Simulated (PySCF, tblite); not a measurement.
# C₅H₉BBrCl: geometry, infrared bands and NMR shifts

Wanted: the infrared bands and NMR shifts of C₅H₉BBrCl (`ClB1CCC[C@@H](Br)C1`), by calculation.

Computed with tblite 0.8.0 and PySCF 2.14.0, with density-fitted response routines of our own, on a single molecule in the gas phase. Atoms are numbered from 0 throughout.

### Step 1. The molecule as given

17 atoms, charge 0, multiplicity 1; geometry from: force field or distance geometry start.

Bonds of the start (Å): Cl0–B1 1.85, B1–C2 1.58, C2–C3 1.54, C3–C4 1.52, C4–C5 1.53, C5–Br6 1.91, C5–C7 1.53, C7–B1 1.61, C2–H8 1.12, C2–H9 1.12, C3–H10 1.11, C3–H11 1.10, C4–H12 1.11, C4–H13 1.10, C5–H14 1.11, C7–H15 1.09, C7–H16 1.11.

### Step 2. Geometry optimisation with GFN2-xTB

The job: settings as JSON, then the geometry in Å.

```
{"job": {"kind": "relax", "xc": "GFN2-xTB", "basis": "xTB"}, "charge": 0, "multiplicity": 1}
Cl     0.688400    -2.465000    -1.414300
B      0.475100    -1.481600     0.142100
C     -1.016200    -1.126700     0.544600
C     -1.403100     0.151300    -0.224500
C     -0.389000     1.193800     0.217600
C      0.887100     0.830900    -0.534400
Br     2.055400     2.315700    -0.835600
C      1.521200    -0.272800     0.314200
H     -1.714100    -1.948500     0.250400
H     -1.119500    -0.869400     1.627200
H     -1.297300    -0.025600    -1.314000
H     -2.392500     0.531100     0.072600
H     -0.220800     1.052100     1.304000
H     -0.718800     2.218700     0.001900
H      0.586600     0.335000    -1.481800
H      2.518500    -0.541100    -0.036100
H      1.532000     0.114100     1.356200
```

Started as:

```console
$ OMP_NUM_THREADS=1 python probes_run.py task.json out
```

The driver reads the jobs from task.json and runs them one after another.

Output:

```text
step      E/eV     max force
  0    -684.93689    2.080
  1    -685.14367    1.523
  2    -685.36983    0.958
  3    -685.41914    0.541
  4    -685.48917    0.727
  5    -685.53058    0.822
  6    -685.57825    0.557
  7    -685.60132    0.436
  8    -685.62364    0.413
  9    -685.64846    0.581
 10    -685.68071    0.542
 11    -685.71444    0.585
 12    -685.74647    0.689
 13    -685.77646    0.664
 14    -685.80654    0.504
 15    -685.83094    0.352
 16    -685.84375    0.204
 17    -685.85027    0.145
 18    -685.85516    0.161
 19    -685.85973    0.160
 20    -685.86368    0.140
 21    -685.86689    0.139
 22    -685.86978    0.132
 23    -685.87241    0.132
 24    -685.87462    0.108
 25    -685.87661    0.097
 26    -685.87883    0.125
 27    -685.88137    0.153
 28    -685.88385    0.155
 29    -685.88602    0.119
 30    -685.88812    0.107
 31    -685.89039    0.131
 32    -685.89249    0.130
 33    -685.89397    0.089
 34    -685.89504    0.093
 35    -685.89633    0.095
 36    -685.89834    0.130
 37    -685.90124    0.174
 38    -685.90485    0.174
 39    -685.90895    0.137
 40    -685.91334    0.173
 41    -685.91722    0.157
 42    -685.92019    0.146
 43    -685.92164    0.287
 44    -685.92429    0.141
 45    -685.92655    0.111
 46    -685.93034    0.134
 47    -685.93217    0.098
 48    -685.93339    0.085
 49    -685.93453    0.092
 50    -685.93576    0.101
 51    -685.93720    0.110
 52    -685.93879    0.107
 53    -685.94052    0.099
 54    -685.94228    0.089
 55    -685.94364    0.085
 56    -685.94462    0.088
 57    -685.94543    0.058
 58    -685.94642    0.057
 59    -685.94711    0.049
 60    -685.94776    0.044
 61    -685.94807    0.035
 62    -685.94834    0.045
 63    -685.94865    0.046
 64    -685.94898    0.044
 65    -685.94929    0.046
 66    -685.94960    0.040
 67    -685.94999    0.058
 68    -685.95051    0.072
 69    -685.95110    0.066
 70    -685.95161    0.054
 71    -685.95202    0.048
 72    -685.95240    0.053
 73    -685.95282    0.063
 74    -685.95334    0.070
 75    -685.95396    0.053
 76    -685.95444    0.048
 77    -685.95474    0.043
 78    -685.95494    0.035
 79    -685.95510    0.029
 80    -685.95523    0.024
 81    -685.95533    0.022
 82    -685.95539    0.013
 83    -685.95543    0.012
 84    -685.95546    0.012
 85    -685.95548    0.011
 86    -685.95550    0.007
```

The steps of the relaxation: (not every step is listed)

```
step  energy from step 0 (eV)  largest force (eV/Å)
   0                   0.0000                2.0800
   1                  -0.2068                1.5234
   2                  -0.4329                0.9575
   3                  -0.4823                0.5406
   4                  -0.5523                0.7275
   5                  -0.5937                0.8219
   6                  -0.6414                0.5571
   7                  -0.6644                0.4358
   8                  -0.6868                0.4134
  15                  -0.8941                0.3517
  22                  -0.9329                0.1319
  29                  -0.9491                0.1187
  36                  -0.9615                0.1295
  43                  -0.9848                0.2875
  50                  -0.9989                0.1006
  57                  -1.0085                0.0582
  64                  -1.0121                0.0436
  71                  -1.0151                0.0485
  78                  -1.0181                0.0347
  81                  -1.0184                0.0224
  82                  -1.0185                0.0135
  83                  -1.0185                0.0119
  84                  -1.0186                0.0122
  85                  -1.0186                0.0112
  86                  -1.0186                0.0073
```

Close pairs (by a distance rule), those that changed most:

```
  bond  before (Å)  after (Å)  change (Å)
Cl0–B1       1.853      1.704      -0.149
C5–Br6       1.913      1.986      +0.072
 C2–H8       1.118      1.092      -0.026
 C2–H9       1.118      1.096      -0.021
C5–H14       1.111      1.092      -0.018
 B1–C7       1.608      1.589      -0.018
C3–H10       1.109      1.092      -0.016
C4–H12       1.108      1.093      -0.016
```

The final coordinates are the input of the step that follows.

### Step 3. Vibrational analysis with GFN2-xTB

The job: settings as JSON, then the geometry in Å.

```
{"job": {"kind": "ir", "xc": "GFN2-xTB", "basis": "xTB"}, "charge": 0, "multiplicity": 1}
Cl     0.978342    -3.143999     0.009231
B      0.450545    -1.524994     0.072834
C     -1.068177    -1.172426     0.344976
C     -1.472001     0.218900    -0.162361
C     -0.423617     1.272697     0.191759
C      0.885961     0.957739    -0.510025
Br     2.154908     2.458203    -0.226012
C      1.509205    -0.343877    -0.028862
H     -1.757994    -1.918649    -0.053501
H     -1.212996    -1.194698     1.431288
H     -1.592141     0.186876    -1.247613
H     -2.432270     0.510045     0.266314
H     -0.266204     1.291028     1.272771
H     -0.778511     2.259142    -0.114637
H      0.738097     0.936673    -1.592027
H      2.375358    -0.592869    -0.646746
H      1.904498    -0.187760     0.982702
```

Output:

```text
mode    cm-1     km/mol
  1      59.5      1.95
  2     101.1      2.07
  3     139.9      3.73
  4     224.6      2.12
  5     242.9      0.44
  6     284.0      0.83
  7     299.3      1.00
  8     361.8      0.56
  9     413.8      0.34
 10     468.8      4.82
 11     620.5      5.79
 12     672.3      6.24
 13     737.3      5.95
 14     823.5     25.78
 15     876.4     23.25
 16     894.3     41.33
 17     951.4     48.26
 18     965.1     52.97
 19    1008.7     28.67
 20    1053.3      2.36
 21    1085.5     88.08
 22    1122.6     35.77
 23    1135.2     22.66
 24    1160.7      5.53
 25    1204.7     14.38
 26    1217.8     14.15
 27    1245.1     13.33
 28    1269.3    113.14
 29    1301.3     23.63
 30    1304.4     53.40
 31    1342.4     10.48
 32    1346.7      9.95
 33    1455.1      7.35
 34    1457.2     10.35
 35    1482.7      2.02
 36    1496.9      2.42
 37    2921.9      2.15
 38    2929.4     10.76
 39    2952.7      7.85
 40    2969.5     11.72
 41    2977.9     26.44
 42    2979.9     22.81
 43    2985.0     29.11
 44    2988.4     64.36
 45    2993.4     31.35
```

The strongest bands and the atoms that carry them (share of the mass-weighted mode):

```
cm⁻¹  km/mol                                  atoms
 894    41.3    H11 15 %, B1 14 %, C5 13 %, C3 12 %
 951    48.3     B1 25 %, C4 17 %, C2 16 %, H8 13 %
 965    53.0    C3 19 %, B1 18 %, C7 14 %, H11 12 %
1086    88.1             B1 28 %, H11 16 %, C7 13 %
1123    35.8     C5 20 %, B1 19 %, H8 13 %, C7 10 %
1269   113.1            H15 45 %, C7 22 %, H16 13 %
1304    53.4            H14 34 %, H13 13 %, C5 12 %
2988    64.4  H8 31 %, H13 29 %, H12 17 %, H11 15 %
```

### Step 4. NMR shieldings: PBE0/pcSseg-1

Settings changed since step 3:

```diff
@@ -1,2 +1,2 @@
-{"job": {"kind": "ir", "xc": "GFN2-xTB", "basis": "xTB"}, "charge": 0, "multiplicity": 1}
+{"job": {"kind": "nmr", "xc": "PBE0", "basis": "pcSseg-1"}, "charge": 0, "multiplicity": 1}
 Cl     0.978342    -3.143999     0.009231
```

With the program's defaults for keys left out, this is: GIAO PBE0/pcSseg-1 NMR shielding, non-relativistic, gas phase.

Output:

```text
coarse grid: 66976 points
cycle   1  E = -3254.1283801038  dE = -2.895e-01  |g| = 7.713e-01  |ddm| = 3.745e+00
cycle   2  E = -3254.1342547616  dE = -5.875e-03  |g| = 5.042e-01  |ddm| = 6.990e-01
cycle   3  E = -3254.1740440915  dE = -3.979e-02  |g| = 1.411e-01  |ddm| = 4.433e-01
cycle   4  E = -3254.1786585726  dE = -4.614e-03  |g| = 2.917e-02  |ddm| = 1.474e-01
cycle   5  E = -3254.1788337123  dE = -1.751e-04  |g| = 8.214e-03  |ddm| = 3.487e-02
cycle   6  E = -3254.1788496193  dE = -1.591e-05  |g| = 1.938e-03  |ddm| = 9.418e-03
cycle   7  E = -3254.1788503649  dE = -7.456e-07  |g| = 8.224e-04  |ddm| = 2.609e-03
final grid: 140416 points
cycle   8  E = -3254.1788285464  dE =  1.914e-07  |g| = 1.310e-03  |ddm| = 2.691e-03
cycle   9  E = -3254.1788278849  dE =  6.615e-07  |g| = 2.098e-03  |ddm| = 3.325e-03
cycle  10  E = -3254.1788289761  dE = -1.091e-06  |g| = 9.461e-05  |ddm| = 2.043e-03
cycle  11  E = -3254.1788289783  dE = -2.230e-09  |g| = 1.129e-05  |ddm| = 9.339e-05
cycle  12  E = -3254.1788289784  dE = -2.819e-11  |g| = 3.734e-06  |ddm| = 1.831e-05
converged SCF energy = -3254.1788289784

GIAO shielding tensors (ppm)
atom      isotropic    diamagn.    paramagn.     s11        s22        s33       span
  0 Cl     672.111    1146.998    -474.888    393.937    648.693    973.702    579.765
  1 B       23.753     186.166    -162.413    -42.623     13.118    100.763    143.386
  2 C      157.731     250.836     -93.105    144.705    156.195    172.292     27.587
  3 C      158.458     246.507     -88.049    148.338    154.453    172.583     24.245
  4 C      143.532     247.310    -103.779    131.375    137.609    161.611     30.236
  5 C      119.626     243.300    -123.674     80.052    118.591    160.236     80.184
  6 Br    2002.375    3122.032   -1119.656   1341.130   1694.037   2971.959   1630.829
  7 C      140.467     250.918    -110.451    118.607    135.372    167.421     48.815
  8 H       30.147      29.258       0.889     24.956     29.855     35.630     10.674
  9 H       30.631      29.504       1.127     26.267     29.628     35.997      9.730
 10 H       30.281      30.600      -0.319     25.934     29.262     35.647      9.713
 11 H       29.651      29.576       0.075     23.907     28.211     36.834     12.927
 12 H       29.876      30.667      -0.791     25.741     30.769     33.117      7.376
 13 H       29.280      29.971      -0.691     23.224     30.716     33.901     10.677
 14 H       27.577      29.850      -2.273     22.702     28.059     31.971      9.268
 15 H       29.202      29.449      -0.247     23.791     29.804     34.011     10.220
 16 H       29.928      29.269       0.659     25.607     30.978     33.199      7.591
```

Run time: 97 s. Hardware: 1 thread of Arm Neoverse N1, shared host; peak memory 0.88 GiB.

The references, computed at this level on geometries of the same kind, shield at (ppm): 1H TMS 31.72, 13C TMS 186.9, 11B BF3·OEt2 100.1, 35Cl HCl 950, 79Br HBr 2622. Their shielding less the atom's gives the shift. The references are single molecules in the gas phase.

```
atoms                                    environment  σ (ppm)  δ (ppm)  δ scaled to CDCl3
   C5                            sp3 CH bonded to Br    119.6     67.3               48.9
   C7                            sp3 CH2 bonded to B    140.5     46.5               43.4
   C4                              sp3 CH2 in a ring    143.5     43.4               40.4
   C2                            sp3 CH2 bonded to B    157.7     29.2               26.6
   C3                              sp3 CH2 in a ring    158.5     28.5               25.9
  H14             hydrogen on an sp3 CH bonded to Br    27.58     4.14               4.01
  H15             hydrogen on an sp3 CH2 bonded to B    29.20     2.51               2.48
  H13               hydrogen on an sp3 CH2 in a ring    29.28     2.44               2.40
  H11               hydrogen on an sp3 CH2 in a ring    29.65     2.07               2.05
  H12               hydrogen on an sp3 CH2 in a ring    29.88     1.84               1.84
  H16             hydrogen on an sp3 CH2 bonded to B    29.93     1.79               1.79
   H8             hydrogen on an sp3 CH2 bonded to B    30.15     1.57               1.59
  H10               hydrogen on an sp3 CH2 in a ring    30.28     1.44               1.46
   H9             hydrogen on an sp3 CH2 bonded to B    30.63     1.09               1.13
  Cl0                           chlorine bonded to B      672      278                  –
   B1  boron bonded to 2 C, Cl, in a 6-membered ring     23.8     76.3                  –
  Br6                            bromine bonded to C     2002      620                  –
```

The scaled column applies a straight-line fit of computed shieldings to shifts measured in CDCl3, with any fitted terms for Cl, Br or S neighbours (root-mean-square error 0.16 ppm for H, 1.9 ppm for C).

The run also stored atomic charges by several schemes (e):

```
atoms  Mulliken    IAO  Hirshfeld  ESP fit
  Cl0     -0.19  -0.04      -0.05    -0.18
   B1      0.50   0.23       0.19     0.34
   C2     -0.44  -0.42      -0.15    -0.22
   C3     -0.21  -0.25      -0.06     0.26
   C4     -0.15  -0.26      -0.08    -0.21
   C5     -0.29  -0.10       0.01    -0.16
  Br6     -0.15  -0.12      -0.07    -0.16
   C7     -0.34  -0.42      -0.16    -0.18
```

Mayer bond orders: Cl0–B1 1.19, B1–C2 1.01, C2–C3 1.04, C3–C4 1.03, C4–C5 0.97, C5–Br6 1.01, C5–C7 0.98, C7–B1 0.99.

Ring of atoms B1, C2, C3, C4, C5, C7: NICS(0) 0.3, NICS(1) -1.7, NICS(1)zz 3.1 ppm (means of both faces).

The fields below are evaluated on a grid from the run's orbitals.

Frontier orbitals at PBE0/pcSseg-1, with the share of their density that lies nearest to each atom:

```
orbital  energy (eV)                                    lies on
   HOMO        -7.72                                   Br6 79 %
   LUMO        -1.23  B1 52 %; Cl0 12 %; H9, H16 about 7 % each
```

ELF in a plane through or near 9 of the atoms.

Ten even steps from ' ' (0.00) to '@' (1.00):
```
                                                        
                                                        
                                                        
                                                        
                  ..##%%**      **##++..                
                  **@@@@@@--  ++@@@@@@##                
      ..==++++::  --@@@@@@++::**@@@@@@**                
    ..==##%%%%##::  ==##--**%%::==%%++                  
    ::++%%**==**++--**%%++**%%--++##--::--::            
    ::**##::++::####::**##::..++%%==++%%@@@@==          
    ::**%%==::--****==****....++##::==@@@@@@++          
    ::++%%%%%%**..::##**==##**--%%@@++++**++..          
      ::++**++..  --**..::@@**@@::==..                  
          ..    ..##@@@@**++++++%%%%**++--..            
                ::%%@@%%--  ::##==--==@@##++..          
                  ::==::    ++%%++--==@@##==            
                          ..**%%@@%%%%##==..            
                            --++++++--::..              
                                ..                      
                                                        
```
The map spans 11.7 Å across and 11.0 Å up, centred on the molecule. Atoms in the plane (x, y in Å): Cl0 (1.5, -2.9), B1 (0.8, -1.4), C2 (1.6, -0.1), C3 (0.9, 1.2), C5 (-1.4, 0.1), Br6 (-3.3, 0.2), C7 (-0.8, -1.3), H11 (1.4, 2.1), H13 (-1.1, 2.1).

On the surface of density 0.002 e/bohr³ the electrostatic potential runs from -0.75 V near Br6 to 1.33 V near B1.

### Step 5. Outcome

```
                                   quantity                                                     value
  strongest single infrared mode (GFN2-xTB)                                     1269 cm⁻¹, 113 km/mol
               zero-point energy (GFN2-xTB)                                             83.7 kcal/mol
     13C shifts against TMS (PBE0/pcSseg-1)                          67.3, 46.5, 43.4, 29.2, 28.5 ppm
      1H shifts against TMS (PBE0/pcSseg-1)  4.14, 2.51, 2.44, 2.07, 1.84, 1.79, 1.57, 1.44, 1.09 ppm
    35Cl shifts against HCl (PBE0/pcSseg-1)                                                   278 ppm
11B shifts against BF3·OEt2 (PBE0/pcSseg-1)                                                  76.3 ppm
    79Br shifts against HBr (PBE0/pcSseg-1)                                                   620 ppm
      surface potential, least and greatest                                        -0.75 V and 1.33 V
```

The optimisation took 86 steps and gained 1.019 eV; among the close pairs (by a distance rule), Cl0–B1 changed most, from 1.853 to 1.704 Å. No mode is imaginary among the 45: a minimum at this level. The strongest single mode, at 1269 cm⁻¹, is carried by H15, C7, H16. Unscaled tight-binding wavenumbers are off by several per cent, some by more. Its intensities can rank the bands wrongly. C5 stands next to heavy halogen, whose spin-orbit shielding this run leaves out, so the computed shift lies too far downfield, most of all for carbon beside Br or I. The most deshielded hydrogen is H14 (hydrogen on an sp3 CH bonded to Br), at 4.14 ppm: its carbon carries Br, which withdraws density. At PBE0/pcSseg-1: The largest span, 1631 ppm, is at Br6, where the paramagnetic term is -1120 ppm. At PBE0/pcSseg-1, counted by nearest atom on the grid, the HOMO lies on Br6 79 %, the LUMO on B1 52 %; Cl0 12 %. Spin-orbit coupling is left out, which matters for shieldings and couplings at and beside the heavy atoms.
